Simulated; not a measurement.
# Zn2N3: one candidate structure

Aim: relax Zn2N3 from this start, corundum type (R-3c, No. 167), and see where it ends.

Method: DFT PBE, scalar-relativistic, plane waves, PAW.

1 further run of the same task is left out (set aside as unsound or not needed).

**1. The system as given**

Symmetry: R-3c, No. 167, trigonal system. The conventional cell has a = 5.031 Å, b = 5.031 Å, c = 13.737 Å, α = 90.00°, β = 90.00°, γ = 120.00°. Around Zn (site symmetry 3) lie 6 N at 1.96 to 2.08 Å. Around N (site symmetry 2) lie 4 Zn at 1.96 to 2.08 Å.

Coordinates:

```cif
data_structure
_symmetry_space_group_name_H-M 'P 1'
_symmetry_Int_Tables_number 1
_cell_length_a 5.4226
_cell_length_b 5.4226
_cell_length_c 5.4226
_cell_angle_alpha 55.281
_cell_angle_beta 55.281
_cell_angle_gamma 55.281
_cell_volume 100.38
loop_
_atom_site_label
_atom_site_type_symbol
_atom_site_fract_x
_atom_site_fract_y
_atom_site_fract_z
_atom_site_occupancy
Zn1 Zn 0.85218 0.85218 0.85218 1
Zn2 Zn 0.64782 0.64782 0.64782 1
Zn3 Zn 0.14782 0.14782 0.14782 1
Zn4 Zn 0.35218 0.35218 0.35218 1
N1 N 0.05625 0.44375 0.75000 1
N2 N 0.75000 0.05625 0.44375 1
N3 N 0.44375 0.75000 0.05625 1
N4 N 0.94375 0.55625 0.25000 1
N5 N 0.25000 0.94375 0.55625 1
N6 N 0.55625 0.25000 0.94375 1
```

**2. Quick check of gap, pressure and forces**

Input file input.yaml:

```yaml
crystal:
  lattice:
    - [2.515682373, 1.4524298952, 4.5789197003]
    - [-2.515682373, 1.4524298952, 4.5789197003]
    - [0.0, -2.9048597905, 4.5789197003]
  atoms:
    - { symbol: Zn, position: [0.85218, 0.85218, 0.85218] }
    - { symbol: Zn, position: [0.64782, 0.64782, 0.64782] }
    - { symbol: Zn, position: [0.14782, 0.14782, 0.14782] }
    - { symbol: Zn, position: [0.35218, 0.35218, 0.35218] }
    - { symbol: "N", position: [0.05625, 0.44375, 0.75] }
    - { symbol: "N", position: [0.75, 0.05625, 0.44375] }
    - { symbol: "N", position: [0.44375, 0.75, 0.05625] }
    - { symbol: "N", position: [0.94375, 0.55625, 0.25] }
    - { symbol: "N", position: [0.25, 0.94375, 0.55625] }
    - { symbol: "N", position: [0.55625, 0.25, 0.94375] }
basis:
  ecutwfc: 420
kpoints:
  mp_grid: { grid: [6, 6, 6] }
hamiltonian:
  xc: pbe
scf:
  occupations: { method: gaussian, width: 0.1 }
  lower_state_search: "off"
output:
  forces: true
  stress: true
  eigenvalues: true
```

Command:

```sh
dft run input.yaml --threads 1 --pin off --max-ram 2560MiB --backend cpu --events-out ev --progress --plain --runs-dir out
```

Log, shortened:

```text
Warning: RAYON_NUM_THREADS=1 ignored (pool sized by the plan → 1); use --threads N
[...]
Pseudopotentials: kind: paw
Pseudopotential: Zn, paw, valence charge 12, recommended cutoff 420 eV (normal), Zn.paw
Pseudopotential: N, paw, valence charge 5, recommended cutoff 420 eV (normal), N.paw
Functional definition: PBE
[...]
Crystal: 10 atoms, lattice volume = 100.384 Å³
Basis set: ecut = 420 eV, 1923 PW (Γ), exchange–correlation on 80×80×80 points (8 copies of the dense FFT grid, shifted against one another)
Bands: 49, of which v1, the nominal top of the filled ones, is band 39 counted from 1 (38 counted from 0)
Symmetry: 12 space group operations
Space group: R-3c (ITA 167), of the structure as read, at distance tolerance 4.6e-5 Å
[...]
Entropy (-TS):   -0.021392 eV (-2.139 meV/atom)
Fermi energy:    8.991381 eV
[...]
--- Forces (eV/Å), atoms counted from 1 ---
  atom   1  Zn    -0.00000000    -0.00000000     0.02070779
  atom   2  Zn    -0.00000000     0.00000000    -0.02070779
  atom   3  Zn     0.00000000     0.00000000    -0.02070779
  atom   4  Zn     0.00000000    -0.00000000     0.02070779
  atom   5  N     -0.40835269     0.00000000     0.00000000
  atom   6  N      0.20417635    -0.35364380    -0.00000000
  atom   7  N      0.20417635     0.35364380     0.00000000
  atom   8  N      0.40835269     0.00000000     0.00000000
[...]
--- Stress (GPa, compression-positive) ---
       11.260783       0.000000      -0.000000
        0.000000      11.260783       0.000000
        0.000000       0.000000       4.513527
  P = ⅓ Tr σ = 9.0117 GPa (90.117 kbar)
--- Band table (eV; the first three rows and the last of 32) ---
[...]
```

Wall time 12 s (1 thread of Arm Neoverse V1, shared host); peak memory 0.42 GiB.

From the probe: pressure 9.0 GPa, largest force 0.41 eV/Å, gap on this mesh none (metal). Stress or forces are large, so a loose relaxation on a coarse mesh comes first.

**3. Coarse relaxation**

input.yaml, as its differences from that of step 2:

```diff
@@ -29 +29,6 @@
   eigenvalues: true
+relax:
+  adjacent_minimum: "off"
+  f_tol: 0.04
+  max_steps: 70
+  cell: { stress_tol: 0.4 }
```

Command:

```sh
dft run input.yaml --threads 1 --pin off --max-ram 2560MiB --backend cpu --events-out ev --progress --plain --runs-dir out
```

Log:

```text
Warning: RAYON_NUM_THREADS=1 ignored (pool sized by the plan → 1); use --threads N
Engine: dft, aarch64-unknown-linux-gnu
[... 4 set-up lines as earlier in the session ...]
  parameter kappa = 0.804
  parameter beta = 0.06672455060314922
  exchange = pbe_x(kappa = kappa, mu = beta*pi^2/3)
  correlation = pbe_c(beta = beta)
Crystal: 10 atoms, lattice volume = 100.384 Å³
Basis set: ecut = 420 eV, 1923 PW (Γ), exchange–correlation on 80×80×80 points (8 copies of the dense FFT grid, shifted against one another)
Bands: 49, of which v1, the nominal top of the filled ones, is band 39 counted from 1 (38 counted from 0)
[... 2 set-up lines as earlier in the session ...]
k-points: 32 of 216
Non-local potential: Zn, projectors of the file, l = 0: 2, l = 1: 2, l = 2: 3, l = 3: 1
Non-local potential: N, projectors of the file, l = 0: 2, l = 1: 2, l = 2: 1
PAW form: soft (Blöchl's): semilocal exchange-correlation on the pseudo side does not see the compensation charge
PAW one-centre angular grid: Zn, 590 points (default); XC on 64 Gauss nodes
PAW one-centre angular grid: N, 110 points (default); XC on 64 Gauss nodes
Initial density: superposition of atomic densities (neutral atoms: chi_scale 0, normalization atom), corrected by the library's trained network
Initial wavefunctions: pseudopotential atomic-orbital guess
Functional: x = pbe(κ = 0.804, μ = 0.2195149727645171), c = pbe(β = 0.06672455060314922)
SCF iter   1: F=—  HF=-15565.053580 eV  |F-HF|=—  |Δ(HF+E_count)|=         —  Δρ=9.70e-3  dr2=3.39e-2  ethr=1.77e-3  ⟨swp⟩=6.9  Hψ=6506  notcnv=0  defer=10
preconditioner: auto → Kerker (q_TF=auto, 2.616 Å⁻¹)  [metal: Δε(μ)=0.066 eV  Ē_g=11.369 eV  σ=0.100 eV  W_gap=0.33  n_scr=26 (ndim 8)  ℏωp=32.7 eV  f_vac=0.006  D(μ)=4.13/eV (n_scr^D=32)]
SCF iter   2: F=—  HF=-15565.048542 eV  |F-HF|=—  |Δ(HF+E_count)|=   5.04e-3  Δρ=4.48e-3  dr2=8.22e-3  ethr=4.34e-5  ⟨swp⟩=2.0  Hψ=2131  notcnv=0  defer=16
SCF iter   3: F=—  HF=-15565.046553 eV  |F-HF|=—  |Δ(HF+E_count)|=   1.99e-3  Δρ=6.44e-4  dr2=3.75e-4  ethr=1.05e-5  ⟨swp⟩=2.1  Hψ=2719  notcnv=0  defer=16
SCF iter   4: F=—  HF=-15565.046482 eV  |F-HF|=—  |Δ(HF+E_count)|=   7.10e-5  Δρ=3.33e-4  dr2=5.74e-5  ethr=4.81e-7  ⟨swp⟩=2.0  Hψ=2183  notcnv=0  defer=16
SCF iter   5: F=—  HF=-15565.046495 eV  |F-HF|=—  |Δ(HF+E_count)|=   1.24e-5  Δρ=8.75e-5  dr2=3.90e-6  ethr=7.36e-8  ⟨swp⟩=2.0  Hψ=2507  notcnv=0  defer=16
SCF iter   6: F=—  HF=-15565.046495 eV  |F-HF|=—  |Δ(HF+E_count)|=   4.74e-7  Δρ=2.35e-5  dr2=4.26e-7  ethr=5.00e-9  ⟨swp⟩=2.0  Hψ=2570  notcnv=0  defer=16
SCF iter   7: F=-15565.046496 eV  HF=-15565.046495 eV  |F-HF|=2.83e-8  |Δ(HF+E_count)|=   3.07e-7  Δρ=5.66e-6  dr2=3.47e-8  ethr=1.28e-10  ⟨swp⟩=10.5  Hψ=6669  notcnv=0
SCF 1 converged in 7 iterations: F = -15565.046496 eV  dr2 = 3.47e-8
relax step   1: F+E_penalty+E_count = -15565.04649552 eV  Δ(F+E_penalty+E_count) = +0.000e0 eV  max|allowed force component| = 4.084e-1 eV/Å  Δτ_max = 0.0000 Å  P = +9.012 GPa  Ω = 100.384 Å³  (7 SCF iters, dr2 threshold 1.00e-7 eV, accepted)
Crystal: 10 atoms, lattice volume = 102.668 Å³
Basis set: ecut = 420 eV, 1995 PW (Γ), exchange–correlation on 80×80×80 points (8 copies of the dense FFT grid, shifted against one another)
Initial density: handed on by an earlier stage of this run
Initial wavefunctions: those handed on with the density
iter 1 solved again at ethr=4.45e-5 eV; its pass at ethr=3.10e-3 eV (dr2=3.47e-2 eV) is discarded
SCF iter   1: F=—  HF=-15565.247154 eV  |F-HF|=—  |Δ(HF+E_count)|=         —  Δρ=7.37e-3  dr2=3.43e-2  ethr=4.45e-5  ⟨swp⟩=2.1  Hψ=8582  notcnv=0
preconditioner: auto → Kerker (q_TF=auto, 2.606 Å⁻¹)  [metal: Δε(μ)=0.006 eV  Ē_g=11.170 eV  σ=0.100 eV  W_gap=0.03  n_scr=26 (ndim 8)  ℏωp=32.4 eV  f_vac=0.005  D(μ)=3.87/eV (n_scr^D=26)]
SCF iter   2: F=—  HF=-15565.241736 eV  |F-HF|=—  |Δ(HF+E_count)|=   5.42e-3  Δρ=3.01e-3  dr2=5.67e-3  ethr=4.40e-5  ⟨swp⟩=2.0  Hψ=2580  notcnv=0
SCF iter   3: F=—  HF=-15565.240672 eV  |F-HF|=—  |Δ(HF+E_count)|=   1.06e-3  Δρ=1.20e-3  dr2=9.31e-4  ethr=7.27e-6  ⟨swp⟩=2.4  Hψ=2810  notcnv=0
SCF iter   4: F=—  HF=-15565.240550 eV  |F-HF|=—  |Δ(HF+E_count)|=   1.22e-4  Δρ=3.06e-4  dr2=4.30e-5  ethr=1.19e-6  ⟨swp⟩=2.4  Hψ=2634  notcnv=0
SCF iter   5: F=—  HF=-15565.240591 eV  |F-HF|=—  |Δ(HF+E_count)|=   4.05e-5  Δρ=7.06e-5  dr2=4.45e-6  ethr=5.51e-8  ⟨swp⟩=2.0  Hψ=2611  notcnv=0
SCF iter   6: F=-15565.240592 eV  HF=-15565.240592 eV  |F-HF|=1.46e-7  |Δ(HF+E_count)|=   1.55e-6  Δρ=1.92e-5  dr2=4.59e-7  ethr=1.28e-9  ⟨swp⟩=8.2  Hψ=7798  notcnv=0
SCF 2 converged in 6 iterations: F = -15565.240592 eV  dr2 = 4.59e-7
relax step   2: F+E_penalty+E_count = -15565.24059247 eV  Δ(F+E_penalty+E_count) = -1.941e-1 eV  max|allowed force component| = 1.871e-1 eV/Å  Δτ_max = 0.0266 Å  P = +4.381 GPa  Ω = 102.668 Å³  energy of the carried Pulay correction = -9.730e-3 eV  (6 SCF iters, dr2 threshold 1.00e-6 eV, accepted)
Crystal: 10 atoms, lattice volume = 104.678 Å³
Basis set: ecut = 420 eV, 2037 PW (Γ), exchange–correlation on 80×80×80 points (8 copies of the dense FFT grid, shifted against one another)
iter 1 solved again at ethr=5.51e-5 eV; its pass at ethr=3.10e-3 eV (dr2=4.30e-2 eV) is discarded
SCF iter   1: F=—  HF=-15565.321047 eV  |F-HF|=—  |Δ(HF+E_count)|=         —  Δρ=8.57e-3  dr2=4.20e-2  ethr=5.51e-5  ⟨swp⟩=1.9  Hψ=8682  notcnv=0
preconditioner: auto → Kerker (q_TF=auto, 2.598 Å⁻¹)  [metal: Δε(μ)=0.034 eV  Ē_g=10.899 eV  σ=0.100 eV  W_gap=0.19  n_scr=26 (ndim 8)  ℏωp=32.1 eV  f_vac=0.001  D(μ)=4.32/eV (n_scr^D=26)]
SCF iter   2: F=—  HF=-15565.315405 eV  |F-HF|=—  |Δ(HF+E_count)|=   5.64e-3  Δρ=3.61e-3  dr2=6.93e-3  ethr=5.39e-5  ⟨swp⟩=2.0  Hψ=2619  notcnv=0
SCF iter   3: F=—  HF=-15565.314441 eV  |F-HF|=—  |Δ(HF+E_count)|=   9.64e-4  Δρ=1.45e-3  dr2=1.33e-3  ethr=8.88e-6  ⟨swp⟩=2.0  Hψ=2618  notcnv=0
SCF iter   4: F=—  HF=-15565.314313 eV  |F-HF|=—  |Δ(HF+E_count)|=   1.28e-4  Δρ=3.64e-4  dr2=5.94e-5  ethr=1.70e-6  ⟨swp⟩=2.0  Hψ=2545  notcnv=0
SCF iter   5: F=—  HF=-15565.314374 eV  |F-HF|=—  |Δ(HF+E_count)|=   6.03e-5  Δρ=9.78e-5  dr2=8.22e-6  ethr=7.62e-8  ⟨swp⟩=2.0  Hψ=2814  notcnv=0
SCF iter   6: F=—  HF=-15565.314374 eV  |F-HF|=—  |Δ(HF+E_count)|=   1.16e-7  Δρ=4.25e-5  dr2=1.27e-6  ethr=1.05e-8  ⟨swp⟩=2.0  Hψ=2823  notcnv=0
SCF iter   7: F=-15565.314374 eV  HF=-15565.314374 eV  |F-HF|=1.37e-8  |Δ(HF+E_count)|=   8.42e-8  Δρ=1.25e-5  dr2=1.33e-7  ethr=1.28e-9  ⟨swp⟩=8.2  Hψ=7648  notcnv=0
SCF 3 converged in 7 iterations: F = -15565.314374 eV  dr2 = 1.33e-7
relax step   3: F+E_penalty+E_count = -15565.31437370 eV  Δ(F+E_penalty+E_count) = -7.378e-2 eV  max|allowed force component| = 6.211e-2 eV/Å  Δτ_max = 0.0388 Å  P = +0.305 GPa  Ω = 104.678 Å³  energy of the carried Pulay correction = -1.812e-2 eV  (7 SCF iters, dr2 threshold 1.00e-6 eV, accepted)
[... 10 lines left out ...]
relax step   4: F+E_penalty+E_count = -15565.31617043 eV  Δ(F+E_penalty+E_count) = -1.797e-3 eV  max|allowed force component| = 2.241e-2 eV/Å  Δτ_max = 0.0068 Å  P = +0.079 GPa  Ω = 104.760 Å³  energy of the carried Pulay correction = -1.846e-2 eV  (6 SCF iters, dr2 threshold 2.41e-7 eV, accepted)
[... 11 lines left out ...]
relax step   5: F+E_penalty+E_count = -15565.35167779 eV  Δ(F+E_penalty+E_count) = -3.551e-2 eV  max|allowed force component| = 2.298e-2 eV/Å  Δτ_max = 0.0000 Å  P = +0.506 GPa  Ω = 104.760 Å³  stress off target by 7.93e-1 GPa  SCF on the basis re-selected at this cell (its energy is not comparable with the rows above)  (6 SCF iters)
[... 13 lines left out ...]
relax step   6: F+E_penalty+E_count = -15565.35589841 eV  Δ(F+E_penalty+E_count) = -4.221e-3 eV  max|allowed force component| = 6.510e-3 eV/Å  Δτ_max = 0.0101 Å  P = +0.116 GPa  Ω = 104.787 Å³  energy of the carried Pulay correction = -4.436e-4 eV  (6 SCF iters, dr2 threshold 1.00e-6 eV, accepted)
iter 1 solved again at ethr=1.00e-7 eV; its pass at ethr=3.10e-3 eV (dr2=7.81e-5 eV) is discarded
SCF iter   1: F=—  HF=-15565.356594 eV  |F-HF|=—  |Δ(HF+E_count)|=         —  Δρ=2.63e-4  dr2=2.01e-6  ethr=1.00e-7  ⟨swp⟩=3.0  Hψ=10289  notcnv=0
preconditioner: auto → Kerker (q_TF=auto, 2.597 Å⁻¹)  [metal: Δε(μ)=0.039 eV  Ē_g=10.807 eV  σ=0.100 eV  W_gap=0.22  n_scr=26 (ndim 8)  ℏωp=32.0 eV  f_vac=0.000  D(μ)=4.66/eV (n_scr^D=50)]
SCF iter   2: F=—  HF=-15565.356950 eV  |F-HF|=—  |Δ(HF+E_count)|=   3.56e-4  Δρ=1.34e-4  dr2=5.36e-7  ethr=2.58e-9  ⟨swp⟩=2.0  Hψ=2411  notcnv=0
SCF iter   3: F=—  HF=-15565.357082 eV  |F-HF|=—  |Δ(HF+E_count)|=   1.32e-4  Δρ=2.69e-6  dr2=3.46e-9  ethr=8.21e-12  ⟨swp⟩=5.4  Hψ=7699  notcnv=0
iter 4 did not close the SCF: its close was put off for the readings that it lacked (scf_convergence_deferred on its scf_iter line)
SCF iter   4: F=-15565.357082 eV  HF=-15565.357082 eV  |F-HF|=5.49e-10  |Δ(HF+E_count)|=   3.93e-9  Δρ=7.94e-7  dr2=5.33e-10  ethr=4.44e-12  ⟨swp⟩=2.0  Hψ=2726  notcnv=0
iter 5 did not close the SCF: its close was put off for the readings that it lacked (scf_convergence_deferred on its scf_iter line)
SCF iter   5: F=-15565.357082 eV  HF=-15565.357082 eV  |F-HF|=1.93e-10  |Δ(HF+E_count)|=  7.68e-10  Δρ=3.80e-7  dr2=1.39e-10  ethr=1.00e-12  ⟨swp⟩=2.0  Hψ=2360  notcnv=0
SCF iter   6: F=-15565.357082 eV  HF=-15565.357082 eV  |F-HF|=2.91e-11  |Δ(HF+E_count)|=  5.09e-11  Δρ=2.13e-7  dr2=5.08e-11  ethr=1.00e-12  ⟨swp⟩=2.0  Hψ=4620  notcnv=0
SCF 7 converged in 6 iterations: F = -15565.357082 eV  dr2 = 5.08e-11
relax step   7: F+E_penalty+E_count = -15565.35708233 eV  Δ(F+E_penalty+E_count) = -1.184e-3 eV  max|allowed force component| = 6.165e-3 eV/Å  Δτ_max = 0.0000 Å  P = +0.126 GPa  Ω = 104.787 Å³  stress off target by 1.63e-1 GPa  SCF on the basis re-selected at this cell (its energy is not comparable with the rows above)  (6 SCF iters)
basis re-selected at this cell: Δ(F+E_penalty+E_count) = -1.184e-3 eV, ΔP = +0.010 GPa vs the last step (what re-selecting the basis moved, of the pressure what is left beyond the Pulay correction that the steps carried, after the strain that the cell walked since its last selection, with what the two solves' SCF thresholds leave and, on support functions, any second-order correction that the steps lacked; it is no measure of the basis error at this ecutwfc). This SCF's stress stands 1.63e-1 GPa from its target on what of the cell is left free (relax.cell.stress_tol is 4.00e-1 GPa) and its largest allowed force component is 6.16e-3 eV/Å (relax.f_tol is 4.00e-2 eV/Å): within both
SCF converged after 6 iterations
Free energy (F): -15565.357082 eV
Harris-Foulkes:  -15565.357082 eV  (|F-HF|=2.91e-11)
Internal energy: -15565.333778 eV  (E = F + TS)
E sigma→0 (E₀):  -15565.345430 eV
Entropy (-TS):   -0.023304 eV (-2.330 meV/atom)
Fermi energy:    8.357705 eV
--- Per-component energies (eV) ---
  E_band       = 167.600111
  E_kinetic    = 1270.485260
  E_local      = -7510.272999  (includes V_loc(G=0)·N_el)
  E_nonlocal   = 2714.462113
  E_hartree    = 3002.023336
  E_xc         = -902.893423
  E_vxc        = -657.891711  (∫ρ·V_xc dr)
  E_paw        = -8045.151009  (= ΣΔE_a)
  E_vpaw       = -1653.228780  (= ΣTr[D̂ρ^β])
  E_aug_tail   = -0.001031  (compensation charges beyond the density's cutoff)
  E_ewald      = -6093.986025
  E_smearing   = -0.023304  (= −TS)
  E_closure    = -0.000000  (closes the sum)
  Σ components = -15565.357082   (vs F -15565.357082, Δ=0.00e0)
--- Forces (eV/Å), atoms counted from 1 ---
  atom   1  Zn     0.00000000     0.00000000    -0.00497276
  atom   2  Zn     0.00000000    -0.00000000     0.00497276
  atom   3  Zn    -0.00000000    -0.00000000     0.00497276
  atom   4  Zn    -0.00000000     0.00000000    -0.00497276
  atom   5  N     -0.00616470    -0.00000000     0.00000000
  atom   6  N      0.00308235    -0.00533878    -0.00000000
  atom   7  N      0.00308235     0.00533878     0.00000000
  atom   8  N      0.00616470     0.00000000    -0.00000000
  atom   9  N     -0.00308235     0.00533878     0.00000000
  atom  10  N     -0.00308235    -0.00533878    -0.00000000
  max |Σ_I F_I| component: 1.34e-17 eV/Å
--- Stress (GPa, compression-positive) ---
        0.163363      -0.000000       0.000000
       -0.000000       0.163363       0.000000
        0.000000       0.000000       0.049923
  P = ⅓ Tr σ = 0.1255 GPa (1.255 kbar)
--- Band table (eV; the first three rows and the last of 32) ---
  k-point 0: bands = ["-7.6028", "-4.9264", "-4.9264", "-4.7509", "-4.7509", "-4.6063", "1.0243", "1.1866", "1.1866", "1.3685", "1.3685", "1.6549", "1.7118", "1.7118", "1.7586", "1.7586", "1.8242", "2.0886", "2.0886", "2.2534", "2.2534", "2.3055", "2.3226", "2.3226", "2.8923", "2.8923", "3.0043", "3.4258", "4.0998", "4.0998", "5.0737", "5.5589", "5.6022", "5.7885", "5.7885", "8.4662", "8.4662", "8.7948", "8.7948", "9.1240", "9.1268", "9.1268", "9.2519", "9.2519", "14.1419", "15.8725", "16.5592", "17.5448", "19.4846"]
  k-point 1: bands = ["-7.4610", "-5.1750", "-4.9536", "-4.7915", "-4.7211", "-4.5944", "1.0143", "1.1957", "1.2038", "1.4091", "1.4593", "1.6039", "1.6269", "1.6451", "1.7094", "1.7707", "2.0031", "2.0272", "2.0784", "2.1868", "2.2424", "2.2473", "2.3445", "2.4168", "2.6548", "2.8415", "3.0545", "3.5425", "3.9455", "4.5854", "4.7594", "5.6151", "6.0887", "6.2634", "6.3918", "7.8084", "8.0684", "8.2557", "8.8532", "9.0621", "9.0700", "9.1411", "9.1614", "9.3697", "14.6784", "16.2822", "16.4884", "17.2821", "18.8662"]
  k-point 2: bands = ["-7.0546", "-5.7553", "-4.9824", "-4.8860", "-4.6737", "-4.6059", "1.0225", "1.2164", "1.2476", "1.4357", "1.4634", "1.4896", "1.5766", "1.6064", "1.6859", "1.8067", "1.9197", "2.0591", "2.1518", "2.1774", "2.2014", "2.2712", "2.3765", "2.4524", "2.4556", "2.7069", "3.2929", "3.7168", "3.8386", "4.7805", "5.1973", "6.4421", "6.4579", "6.6232", "6.8985", "7.3697", "7.4051", "7.7640", "8.6393", "8.7200", "8.8139", "8.9005", "9.2177", "9.3633", "15.7533", "16.3832", "16.6523", "17.0247", "18.3744"]
  k-point 31: bands = ["-6.3995", "-6.3995", "-4.8609", "-4.8609", "-4.8609", "-4.8609", "1.3443", "1.3443", "1.4376", "1.4376", "1.4376", "1.4376", "1.5502", "1.5502", "1.5502", "1.5502", "2.2008", "2.2008", "2.2008", "2.2008", "2.3853", "2.3853", "2.4258", "2.4258", "2.4258", "2.4258", "3.1750", "3.1750", "5.7376", "5.7376", "5.7376", "5.7376", "5.8173", "5.8173", "6.7463", "6.7463", "7.9674", "7.9674", "7.9674", "7.9674", "8.9831", "8.9831", "8.9831", "8.9831", "16.0951", "16.0951", "17.5242", "17.5242", "18.2362"]
--- Relaxed structure (5 steps of the walk, 5 accepted, 2 SCFs on fresh bases) ---
  F+E_penalty+E_count = -15565.35708233 eV   max|allowed force component| = 6.165e-3 eV/Å   (the final SCF, on the basis selected at the relaxed cell)
  cell:  # Å, volume = 104.7871 Å³
    - [2.6388631918909944, 1.523548374177049, 4.343938301216671]
    - [-2.6388631918909944, 1.523548374177049, 4.343938301216671]
    - [7.145335556128794e-35, -3.047096748401532, 4.343938301200034]
  atoms:
    - { symbol: Zn, position: [0.8574948708420931, 0.8574948708420931, 0.857494870842093] }
    - { symbol: Zn, position: [0.6425051291579071, 0.6425051291579071, 0.6425051291579069] }
    - { symbol: Zn, position: [0.14250512915790697, 0.14250512915790697, 0.14250512915790697] }
    - { symbol: Zn, position: [0.357494870842093, 0.357494870842093, 0.35749487084209297] }
    - { symbol: N, position: [0.050955573311957436, 0.4490444266880427, 0.75] }
    - { symbol: N, position: [0.75, 0.050955573311957325, 0.4490444266880425] }
    - { symbol: N, position: [0.44904442668804256, 0.7499999999999999, 0.05095557331195738] }
    - { symbol: N, position: [0.9490444266880427, 0.5509555733119574, 0.25000000000000006] }
    - { symbol: N, position: [0.2499999999999999, 0.9490444266880426, 0.5509555733119572] }
    - { symbol: N, position: [0.5509555733119575, 0.2500000000000002, 0.9490444266880427] }
```

It took 97 s on 1 thread of Arm Neoverse V1, shared host; peak memory 0.44 GiB.

Step by step:

| step | E - E(step 1) (eV/cell) | largest force component (eV/Å) | pressure (GPa) | volume (Å³) |
| --- | --- | --- | --- | --- |
| 1 | 0.0000 | 0.4084 | 9.01 | 100.38 |
| 2 | -0.1941 | 0.1871 | 4.38 | 102.67 |
| 3 | -0.2679 | 0.0621 | 0.31 | 104.68 |
| 4 | -0.2697 | 0.0224 | 0.08 | 104.76 |
| 5 | -0.3052 | 0.0230 | 0.51 | 104.76 |
| 6 | -0.3094 | 0.0065 | 0.12 | 104.79 |
| 7 | -0.3106 | 0.0062 | 0.13 | 104.79 |

Step 1 is the start. Steps 5, 7 each repeat the geometry before them on a plane-wave basis chosen anew, so the energy can jump there without any move.

Lengths and angles in the start's conventional setting:

|  | before | after | change |
| --- | --- | --- | --- |
| a (Å) | 5.031 | 5.278 | +4.9 % |
| b (Å) | 5.031 | 5.278 | +4.9 % |
| c (Å) | 13.737 | 13.032 | -5.1 % |
| volume (Å³/atom) | 10.04 | 10.48 | +4.4 % |
| shortest distance (Å) | 1.961 | 2.005 | +2.2 % |
| space group (0.01 Å) | R-3c | R-3c | same |

The run keeps the 12 symmetry operations of the start, so it could not have lowered the symmetry.

[end of part 1 of 3]
